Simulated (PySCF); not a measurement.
# C7H11F: runs on many settings, part 2 of 2

PySCF 2.14.0. Atoms count from 0. The steps go on from the part before.

**6. Spin-spin couplings: OLYP/STO-3G**

What the job is given:

```
{"job": {"kind": "j", "xc": "OLYP", "basis": "STO-3G", "scf": {"conv": 1e-06}}, "charge": 0, "multiplicity": 1}
C     -3.625262     0.276010    -0.831714
C     -2.573283    -0.277149    -0.260293
C     -1.497321     0.483697     0.464569
F     -1.857923     1.811254     0.615227
C     -0.209551     0.404465    -0.304984
C      0.802081    -0.383583     0.015665
C      2.073937    -0.493318    -0.760912
C      3.278378    -0.132212     0.107895
H     -3.791245     1.339287    -0.791271
H     -4.363240    -0.311879    -1.349268
H     -2.394919    -1.342876    -0.294707
H     -1.371763     0.086230     1.481767
H     -0.176256     1.037146    -1.180592
H      0.745183    -1.003870     0.901882
H      2.035238     0.163023    -1.631766
H      2.186469    -1.522365    -1.114847
H      3.337949    -0.790745     0.971750
H      3.192341     0.892411     0.461920
H      4.199384    -0.226275    -0.462292
```

Method: OLYP/STO-3G indirect spin-spin coupling, non-relativistic, gas phase.

The log of the run:

```text
final grid: 149152 points
cycle   1  E = -368.2806901199  dE =  7.523e-01  |g| = 3.925e-01  |ddm| = 5.524e+00
cycle   2  E = -368.2210524193  dE =  5.964e-02  |g| = 6.156e-01  |ddm| = 1.422e+00
cycle   3  E = -368.3316809419  dE = -1.106e-01  |g| = 1.284e-01  |ddm| = 8.909e-01
cycle   4  E = -368.3362521486  dE = -4.571e-03  |g| = 5.266e-02  |ddm| = 2.136e-01
cycle   5  E = -368.3370907941  dE = -8.386e-04  |g| = 1.159e-02  |ddm| = 7.443e-02
cycle   6  E = -368.3371213234  dE = -3.053e-05  |g| = 6.904e-03  |ddm| = 2.132e-02
cycle   7  E = -368.3371364865  dE = -1.516e-05  |g| = 7.774e-04  |ddm| = 9.127e-03
cycle   8  E = -368.3371366838  dE = -1.973e-07  |g| = 1.265e-04  |ddm| = 1.201e-03
converged SCF energy = -368.3371366838

Indirect spin-spin couplings (Hz)
  i      j    bonds     total        FC       PSO       DSO        SD
  0 C    1 C    1     49.428    56.474    -7.239     0.193         -
  0 C    2 C    2     -2.275    -2.082    -0.179    -0.014         -
  0 C    3 F    3     -0.472     0.552    -1.150     0.053     0.072
  0 C    4 C    3      1.622     1.640     0.014    -0.033         -
  0 C    8 H    1    123.561   123.045    -0.344     0.860         -
  0 C    9 H    1    125.537   125.124    -0.364     0.777         -
  0 C   10 H    2     -6.246    -4.247    -1.489    -0.510         -
  0 C   11 H    3      4.373     4.820    -0.055    -0.393         -
  0 C   13 H    5     -0.242    -0.036     0.006    -0.212         -
  1 C    2 C    1     27.105    27.933    -1.130     0.302         -
  1 C    3 F    2      6.585     7.207    -0.901     0.070     0.209
  1 C    4 C    2     -2.505    -2.497    -0.070     0.062         -
  1 C    5 C    3      1.608     1.609     0.006    -0.007         -
  1 C    6 C    4     -0.317    -0.305     0.010    -0.021         -
  1 C    7 C    5      0.251     0.270     0.011    -0.029         -
  1 C    8 H    2     -6.675    -4.681    -1.577    -0.416         -
  1 C    9 H    2     -5.752    -3.747    -1.528    -0.476         -
  1 C   10 H    1    121.226   120.689    -0.548     1.085         -
  1 C   11 H    2     -4.487    -4.501     0.000     0.014         -
  1 C   12 H    3      0.692     0.621     0.047     0.024         -
  1 C   13 H    4     -0.816    -0.835     0.013     0.006         -
  1 C   15 H    5      0.957     0.975     0.027    -0.046         -
  2 C    3 F    1   -217.725  -212.544   -12.012     1.302     5.529
  2 C    4 C    1     28.559    29.378    -1.132     0.313         -
  2 C    5 C    2     -0.597    -0.494    -0.123     0.020         -
  2 C    6 C    3      2.481     2.509     0.009    -0.037         -
  2 C    7 C    4     -0.326    -0.310     0.008    -0.023         -
  2 C    8 H    3      3.279     3.360    -0.098     0.017         -
  2 C    9 H    3      5.571     5.970     0.013    -0.412         -
  2 C   10 H    2      1.270     1.330    -0.066     0.006         -
  2 C   11 H    1    109.573   108.413    -0.278     1.438         -
  2 C   12 H    2     -1.432    -1.325    -0.110     0.003         -
  2 C   13 H    3      3.302     3.150    -0.053     0.205         -
  2 C   14 H    4     -0.419    -0.327     0.040    -0.132         -
  2 C   15 H    4     -0.934    -0.816     0.043    -0.161         -
  3 F    4 C    2      7.092     8.143    -1.368     0.147     0.171
  3 F    5 C    3     -1.938    -1.143     0.291    -0.203    -0.883
  3 F    6 C    4      0.266     0.221     0.117    -0.147     0.075
  3 F    8 H    4     -0.761    -0.618    -1.696     1.261     0.291
  3 F    9 H    4      0.221     1.441     0.236    -1.343    -0.113
  3 F   10 H    3     -2.624    -2.416     2.001    -1.820    -0.390
  3 F   11 H    2     29.446    21.742    10.656    -0.201    -2.752
  3 F   12 H    3     -0.132    -1.678     1.483     0.358    -0.295
  3 F   13 H    4      0.452     0.476     1.389    -0.710    -0.704
  3 F   17 H    6      0.276     0.009     0.297     0.038    -0.067
  4 C    5 C    1     47.877    54.741    -7.112     0.248         -
  4 C    6 C    2     -1.258    -1.046    -0.200    -0.013         -
  4 C    7 C    3      2.062     2.079     0.022    -0.039         -
  4 C    8 H    4     -1.063    -0.982     0.028    -0.109         -
  4 C    9 H    4     -1.270    -1.100     0.060    -0.231         -
  4 C   10 H    3      0.729     0.616     0.025     0.088         -
  4 C   11 H    2     -4.039    -3.908    -0.134     0.003         -
  4 C   12 H    1    123.604   122.907    -0.510     1.207         -
  4 C   13 H    2     -5.430    -3.573    -1.540    -0.318         -
  4 C   14 H    3      2.012     2.189    -0.323     0.146         -
  4 C   15 H    3      5.280     5.648    -0.075    -0.293         -
  4 C   16 H    4     -0.450    -0.259     0.016    -0.206         -
  4 C   17 H    4     -0.252    -0.242    -0.030     0.021         -
  4 C   18 H    4      0.167     0.408     0.034    -0.275         -
  5 C    6 C    1     28.171    29.181    -1.242     0.232         -
  5 C    7 C    2     -2.386    -2.351    -0.054     0.019         -
  5 C    8 H    5     -0.166     0.048     0.009    -0.223         -
  5 C   11 H    3      2.132     2.256    -0.274     0.151         -
  5 C   12 H    2     -5.638    -3.781    -1.509    -0.349         -
  5 C   13 H    1    121.426   120.751    -0.445     1.120         -
  5 C   14 H    2     -4.778    -4.482    -0.204    -0.092         -
  5 C   15 H    2     -6.943    -6.894     0.013    -0.062         -
  5 C   16 H    3      1.293     1.203     0.002     0.088         -
  5 C   17 H    3      1.030     0.894     0.047     0.088         -
  5 C   18 H    3      4.772     5.049     0.118    -0.396         -
  6 C    7 C    1     22.733    23.136    -0.578     0.175         -
  6 C    9 H    6     -0.162    -0.056     0.018    -0.124         -
  6 C   11 H    4     -0.610    -0.464     0.024    -0.170         -
  6 C   12 H    3      3.221     3.272    -0.119     0.067         -
  6 C   13 H    2     -0.763    -0.425    -0.147    -0.191         -
  6 C   14 H    1    102.461   101.666    -0.158     0.953         -
  6 C   15 H    1    100.985   100.176    -0.126     0.935         -
  6 C   16 H    2     -4.224    -4.073     0.030    -0.181         -
  6 C   17 H    2     -4.250    -4.105     0.022    -0.168         -
  6 C   18 H    2     -3.668    -3.509     0.033    -0.192         -
  7 C   11 H    5      0.181     0.225     0.016    -0.060         -
  7 C   12 H    4     -1.084    -0.969     0.019    -0.134         -
  7 C   13 H    3      1.213     1.223    -0.006    -0.004         -
  7 C   14 H    2     -4.040    -3.856     0.019    -0.203         -
  7 C   15 H    2     -5.198    -5.015     0.021    -0.204         -
  7 C   16 H    1    100.817   100.254    -0.142     0.705         -
  7 C   17 H    1    101.103   100.539    -0.143     0.707         -
  7 C   18 H    1    100.141    99.603    -0.139     0.677         -
  8 H    9 H    2     -4.800    -2.274     0.739    -3.265         -
  8 H   10 H    3     15.171    18.316     0.017    -3.162         -
  8 H   11 H    4     -3.487    -2.276     0.207    -1.419         -
  8 H   13 H    6     -0.798    -0.027     0.141    -0.912         -
  8 H   14 H    7     -0.254     0.000     0.047    -0.301         -
  8 H   15 H    7     -0.524    -0.037     0.098    -0.585         -
  8 H   16 H    8     -0.414    -0.000     0.095    -0.508         -
  8 H   17 H    8     -0.270    -0.002     0.057    -0.325         -
  8 H   18 H    8     -0.409     0.001     0.100    -0.510         -
  9 H   10 H    3      8.186     9.192    -0.354    -0.652         -
  9 H   11 H    4     -3.328    -1.976     0.247    -1.599         -
  9 H   12 H    5     -0.512     0.098     0.114    -0.725         -
  9 H   13 H    6     -0.740    -0.122     0.109    -0.727         -
  9 H   14 H    7     -0.323     0.005     0.064    -0.392         -
  9 H   15 H    7     -0.218     0.099     0.051    -0.368         -
  9 H   16 H    8     -0.392    -0.005     0.092    -0.479         -
  9 H   17 H    8     -0.407    -0.006     0.098    -0.499         -
  9 H   18 H    8     -0.404     0.002     0.100    -0.506         -
 10 H   11 H    3      1.819     1.832     0.044    -0.057         -
 10 H   12 H    4     -0.705    -0.061     0.213    -0.857         -
 10 H   13 H    5      0.582     0.099    -0.154     0.637         -
 10 H   14 H    6     -0.228    -0.003     0.077    -0.302         -
 10 H   17 H    7     -0.334     0.003     0.136    -0.474         -
 10 H   18 H    7     -0.379    -0.002     0.132    -0.510         -
 11 H   12 H    3      7.378     9.461     0.500    -2.583         -
 11 H   13 H    4      0.958    -0.488    -0.495     1.941         -
 11 H   14 H    5     -0.762    -0.000     0.218    -0.979         -
 11 H   18 H    6     -0.541     0.001     0.165    -0.707         -
 12 H   13 H    3     14.492    17.475     0.008    -2.992         -
 12 H   14 H    4      1.188    -0.165    -0.529     1.881         -
 12 H   15 H    4     -3.260    -2.436     0.122    -0.946         -
 12 H   16 H    5     -0.795     0.076     0.208    -1.079         -
 12 H   17 H    5      0.190     0.169    -0.054     0.076         -
 12 H   18 H    5     -0.601    -0.009     0.151    -0.744         -
 13 H   14 H    3      8.555    10.837     0.477    -2.759         -
 13 H   15 H    3      2.189     2.589     0.071    -0.471         -
 13 H   16 H    4      0.944    -0.014    -0.281     1.239         -
 13 H   17 H    4     -0.552    -0.186     0.092    -0.458         -
 13 H   18 H    4     -1.463    -0.300     0.337    -1.499         -
 14 H   15 H    2    -13.937   -12.364     0.514    -2.087         -
 14 H   16 H    3      9.349    11.578     0.594    -2.824         -
 14 H   17 H    3      1.975     2.396     0.045    -0.466         -
 14 H   18 H    3      1.661     2.101     0.043    -0.483         -
 15 H   16 H    3      2.011     2.454     0.066    -0.509         -
 15 H   17 H    3      9.458    11.684     0.621    -2.847         -
 15 H   18 H    3      2.086     2.537     0.057    -0.508         -
 16 H   17 H    2    -14.139   -12.181     0.568    -2.527         -
 16 H   18 H    2    -14.235   -12.197     0.598    -2.636         -
 17 H   18 H    2    -14.124   -12.084     0.594    -2.634         -
```

Wall time 17 s (1 thread of Intel Xeon Platinum 8375C at 2.90GHz, shared host); peak memory 0.48 GiB.

The basis is not made for couplings: without tight functions at the nuclei these values are rough.

Couplings of 1 Hz or more over one to four bonds, nine at most for each number, with means over like pairs (isotopes 13C, 19F, 1H):

```csv
pair,bonds,J (Hz),Fermi contact (Hz),dihedral (°)
C2–F3,1,-217.7,-212.5,–
C0–H9,1,125.5,125.1,–
C4–H12,1,123.6,122.9,–
C0–H8,1,123.6,123.0,–
C5–H13,1,121.4,120.8,–
C1–H10,1,121.2,120.7,–
C2–H11,1,109.6,108.4,–
C6–H14,1,102.5,101.7,–
C6–H15,1,101.0,100.2,–
F3–H11,2,29.4,21.7,–
H16–H17,2,-14.2,-12.2,–
H14–H15,2,-13.9,-12.4,–
F3–C4,2,7.1,8.1,–
C5–H15,2,-6.9,-6.9,–
C1–H8,2,-6.7,-4.7,–
C1–F3,2,6.6,7.2,–
C0–H10,2,-6.2,-4.2,–
C1–H9,2,-5.8,-3.7,–
H8–H10,3,15.2,18.3,-180
H12–H13,3,14.5,17.5,180
H13–H14,3,8.6,10.8,180
H9–H10,3,8.2,9.2,1
H11–H12,3,7.4,9.5,-162
C2–H9,3,5.6,6.0,179
C4–H15,3,5.3,5.6,-119
H15–H16,3,4.5,5.6,–
C0–H11,3,4.4,4.8,125
H8–H11,4,-3.5,-2.3,–
H9–H11,4,-3.3,-2.0,–
H12–H15,4,-3.3,-2.4,–
C4–H9,4,-1.3,-1.1,–
H12–H14,4,1.2,-0.2,–
C7–H12,4,-1.1,-1.0,–
C4–H8,4,-1.1,-1.0,–
```

Means hide unlike values in this fixed geometry: H15–H16 from 2.0 to 9.5 Hz. They hold only if the pairs exchange fast.

The spin-dipole term was solved for some atoms only; pairs without it lack that part.

Joined with the shifts from before (PBE0/ANO-RCC-VDZP, unscaled), the couplings predict the line list below for 300 MHz.

¹H NMR δ 6.03 (m, 1H), 5.94 (m, 1H), 5.86 (m, 1H), 5.77 (m, 1H), 5.48 (m, 1H), 5.40 (m, 1H), 2.19 (m, 1H), 2.05 (m, 1H), 1.01 (m, 3H).

**7. Comparing the runs: NMR shifts**

Shifts (ppm) of some atoms, chosen among heavy atoms and hydrogens apart, with basis size and wall time:

```csv
run,C1,C5,C4,C0,H8,H9,F3,functions,time
PBE0/ANO-RCC-VDZP,142.1,138.2,133.3,112.3,5.86,5.48,-218.5,167,68 s
KT2/cc-pVDZ,129.8,125.7,121.9,102.1,5.45,5.03,-225.5,167,50 s
```

**8. Outcome**

This closing draws on all 2 parts.

| quantity | value |
| --- | --- |
| ¹³C shifts against TMS (PBE0/ANO-RCC-VDZP) | 142.1, 138.2, 133.3, 112.3, 96.7, 30.7, 16.1 ppm |
| ¹H shifts against TMS (PBE0/ANO-RCC-VDZP, means over atoms taken as alike) | 6.03, 5.94, 5.86, 5.77, 5.48, 5.40, 2.19, 2.05, 1.01 ppm |
| ¹⁹F shifts against CFCl3 (PBE0/ANO-RCC-VDZP) | -218.5 ppm |
| lowest singlet (B3LYP/pcSseg-1) | 6.28 eV (197 nm), f = 0.336 |
| largest coupling of the table (OLYP/STO-3G) | ¹J(C,F) C2–F3, -217.7 Hz |
| range of the shift of C5 | 125.7 to 138.2 ppm |
| property runs in this session | 5, of which 0 failed and 2 gave unsound results |

A minimal basis gives no usable values, so read them as a test of settings alone. The lowest singlet, at 6.28 eV, is HOMO→LUMO 0.86 and is bright. The basis of OLYP/STO-3G has no polarisation functions, so its couplings are far from converged. Of the pairs tabulated at OLYP/STO-3G, C2–F3 couples most strongly (-217.7 Hz; Fermi contact -212.5 Hz). Couplings across rotatable bonds belong to this one conformer; where others are populated, the observed values are averages. Across the 2 runs the shift of C5 moves most, between 125.7 (KT2/cc-pVDZ) and 138.2 ppm (PBE0/ANO-RCC-VDZP). Couplings from bases without tight functions are rough.
